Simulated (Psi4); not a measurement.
**Li2F2 ((LiF)2 ring): PBE/6-31G(d) (Cholesky decomposition, spherical functions, cholesky tolerance 1e-05, sweep point 7)**

What is the vertical electron affinity of Li2F2 ((LiF)2 ring) at PBE/6-31G* (Cholesky decomposition, spherical functions, cholesky tolerance 1e-05, sweep point 7)? The job is set up through a Python script.

The calculation is run with Psi4 1.11.

### Step 1. The molecule

Li2F2 has 4 atoms, charge 0, and is taken as a singlet. The shape comes from GFN2-xTB, which is rough for such elements, and wasn't checked as a minimum.

Bond lengths: Li1–F2 1.697 Å, F2–Li3 1.701 Å, Li1–F4 1.699 Å, Li3–F4 1.698 Å. Angles: Li1–F2–Li3 84.9°, F2–Li1–F4 95.2°, F2–Li3–F4 95.1°, Li1–F4–Li3 84.9°.

### Step 2. A single-point energy at PBE/6-31G(d) (Cholesky decomposition, spherical functions, cholesky tolerance 1e-05, sweep point 7)

File run.py:

```python
import psi4

psi4.set_memory('1600 MB')
psi4.set_num_threads(1)
psi4.set_output_file('f2li2.out', False)

geom = psi4.geometry("""
0 1
Li     1.37776152     1.20804522     1.15382898
F      0.32202823     1.42251024    -1.86697382
Li    -1.37785601    -1.20993495    -1.15428251
F     -0.32191485    -1.42062051     1.86742736
units au
symmetry c1
""")

psi4.set_options({
    'basis': '6-31G*',
    'puream': True,
    'scf_type': 'cd',
    'dft_radial_points': 99,
    'dft_spherical_points': 590,
    'cholesky_tolerance': 1e-05,
})

E, wfn = psi4.energy("pbe", molecule=geom, return_wfn=True)
print(f'total energy {E:.8f} hartree = {E * 27.211386:.5f} eV')
```

Command:

```
python run.py
```

f2li2.out:

```text
[...]
  Running in c1 symmetry.
[...]
  Nuclear repulsion =   52.822149329025862
[...]
  Multiplicity = 1
[...]
  Nalpha       = 12
  Nbeta        = 12
[...]
    Number of basis functions: 56
[...]
   @RKS iter   1:  -214.42582014413728   -5.65424e-01   1.53098e-02 DIIS/ADIIS
[...]
   @RKS iter   8:  -214.68429797402308   -1.42378e-07   7.75041e-07 DIIS
[...]
    Orbital Energies [Eh]
    ---------------------
    Doubly Occupied:
       1A    -24.142488     2A    -24.142405     3A     -1.808672
       4A     -1.805980     5A     -0.932661     6A     -0.926072
       7A     -0.275286     8A     -0.269157     9A     -0.260972
      10A     -0.257462    11A     -0.233651    12A     -0.226409
[...]
  @RKS Final Energy:  -214.68429797402308
   => Energetics <=
    Nuclear Repulsion Energy =             52.8221493290258621
    One-Electron Energy =                -406.8423723388655731
    Two-Electron Energy =                 163.9987013455725560
    DFT Exchange-Correlation Energy =     -24.6627763097559551
    Empirical Dispersion Energy =           0.0000000000000000
    VV10 Nonlocal Energy =                  0.0000000000000000
    Total Energy =                       -214.6842979740230817
[...]
 Multipole Moments:
 ------------------------------------------------------------------------------------
     Multipole            Electronic (a.u.)      Nuclear  (a.u.)        Total (a.u.)
 ------------------------------------------------------------------------------------
 L = 1.  Multiply by 2.5417464519 to convert [e a0] to [Debye]
 Dipole X            :         -0.0005707            0.0000491           -0.0005216
 Dipole Y            :         -0.0037766            0.0008933           -0.0028833
 Dipole Z            :         -0.0010297            0.0002144           -0.0008153
 Magnitude           :                                                    0.0030414
[...]
```

Standard output:

```text
total energy -214.68429797 hartree = -5841.85730 eV
```

Run time: 3.3 s. Hardware: 1 thread of AMD EPYC 9R45 (Zen 5), shared host; peak memory 0.55 GiB.

### Step 3. The doublet anion

File run.py:

```python
import psi4

psi4.set_memory(1600000000)
psi4.set_num_threads(1)
psi4.set_output_file('f2li2.out', False)

geom = psi4.geometry("""
-1 2
Li     1.37776152     1.20804522     1.15382898
F      0.32202823     1.42251024    -1.86697382
Li    -1.37785601    -1.20993495    -1.15428251
F     -0.32191485    -1.42062051     1.86742736
units au
symmetry c1
""")

psi4.set_options({
    'basis': '6-31G*',
    'reference': 'uks',
    'puream': True,
    'scf_type': 'cd',
    'dft_radial_points': 99,
    'dft_spherical_points': 590,
    'cholesky_tolerance': 1e-05,
    'maxiter': 150,
})

result, w = psi4.energy("PBE", return_wfn=True)
print('E =', round(result, 9))
```

Command:

```
python run.py
```

f2li2.out:

```text
[...]
  Running in c1 symmetry.
[...]
  Nuclear repulsion =   52.822149329025862
[...]
  Multiplicity = 2
[...]
  Nalpha       = 13
  Nbeta        = 12
[...]
    Number of basis functions: 56
[...]
   @UKS iter   1:  -214.35783125328103   -4.97435e-01   1.57804e-02 ADIIS/DIIS
[...]
   @UKS iter  13:  -214.67331610043186   -5.95896e-07   3.51410e-07 DIIS
[...]
   @S^2 Observed:                7.502298313E-01
[...]
    Orbital Energies [Eh]
    ---------------------
    Alpha Occupied:
       1A    -23.990207     2A    -23.990140     3A     -1.631334
       4A     -1.628533     5A     -0.779184     6A     -0.772887
       7A     -0.122855     8A     -0.114750     9A     -0.106660
      10A     -0.105197    11A     -0.081149    12A     -0.075230
      13A      0.067000
    Alpha Virtual:
      14A      0.073310    15A      0.134977    16A      0.139804
      17A      0.151741    18A      0.155701    19A      0.178643
      20A      0.205239    21A      0.269577    22A      0.282711
      23A      0.306388    24A      0.308425    25A      0.334426
[...]
  @UKS Final Energy:  -214.67331610043186
   => Energetics <=
    Nuclear Repulsion Energy =             52.8221493290258621
    One-Electron Energy =                -410.5825122895905110
    Two-Electron Energy =                 167.8551736040095079
    DFT Exchange-Correlation Energy =     -24.7681267438767208
    Empirical Dispersion Energy =           0.0000000000000000
    VV10 Nonlocal Energy =                  0.0000000000000000
    Total Energy =                       -214.6733161004318617
[...]
 Multipole Moments:
 ------------------------------------------------------------------------------------
     Multipole            Electronic (a.u.)      Nuclear  (a.u.)        Total (a.u.)
 ------------------------------------------------------------------------------------
 L = 1.  Multiply by 2.5417464519 to convert [e a0] to [Debye]
 Dipole X            :          0.0029000            0.0000491            0.0029492
 Dipole Y            :          0.0021126            0.0008933            0.0030059
 Dipole Z            :          0.0029653            0.0002144            0.0031797
 Magnitude           :                                                    0.0052767
[...]
```

On the terminal:

```text
E = -214.6733161
```

It took 6.3 s on 1 thread of AMD EPYC 9R45 (Zen 5), shared host; peak memory 0.55 GiB.

### Step 4. Results

At PBE/6-31G* (Cholesky decomposition, spherical functions, cholesky tolerance 1e-05, sweep point 7):

| quantity | value |
| --- | --- |
| singlet Li2F2: total energy | -214.68430 Eh |
| singlet Li2F2: dipole moment | 0.01 D |
| singlet Li2F2: HOMO energy | -6.16 eV |
| singlet Li2F2: LUMO energy | -0.87 eV |
| singlet Li2F2: HOMO–LUMO gap | 5.29 eV |
| doublet anion: total energy | -214.67332 Eh |
| doublet anion: HOMO energy (highest over α and β) | 1.82 eV |
| doublet anion: LUMO energy (lowest over α and β) | 1.99 eV |
| doublet anion: ⟨S²⟩ | 0.750 |
| vertical electron affinity (to the doublet anion) | -0.299 eV |

In words: The anion lies 0.30 eV (28.8 kJ/mol) above the neutral: the electron isn't bound at this level, and such a value depends on the basis. Without diffuse functions anions come out too high. The HOMO (doublet anion) lies at positive energy, 1.82 eV, as semi-local functionals often give for anions; only total energies tell whether the electron is bound.
